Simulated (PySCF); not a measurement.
# C3H3Br: the cost of one run

Programs: PySCF 2.14.0, with routines of our own; each step states its level. All values are computed. Atoms count from 0.

## 1. The system as given

7 atoms, charge 0, multiplicity 1; geometry from: GFN2-xTB.

## 2. Optimising the geometry at PBE0-D3(BJ)/def2-SVP

Job settings and geometry (Å):

```
{"job": {"xc": "PBE0", "basis": "def2-SVP", "d3": "d3bj", "grid": 1, "maxiter": 30, "shake": 0.01, "kind": "geom"}, "charge": 0, "multiplicity": 1}
C     -1.346930    -0.009900     0.018730
C     -0.086010    -0.120260     0.015930
C      1.188320    -0.213120     0.007130
Br     2.372460     1.313640    -0.281180
H     -1.948310    -0.108580    -0.898480
H     -1.920460     0.230070     0.916030
H      1.774890    -1.120950     0.171910
```

The run is started by

```console
> OMP_NUM_THREADS=1 python heavy_run.py task.json out
```

One launch serves the whole session: the jobs run in the order shown.

**Question.** How long does this first job take on 1 thread of Arm Neoverse N1, shared host, and how much memory does it need?

About 30 s, with a peak of 0.37 GiB.
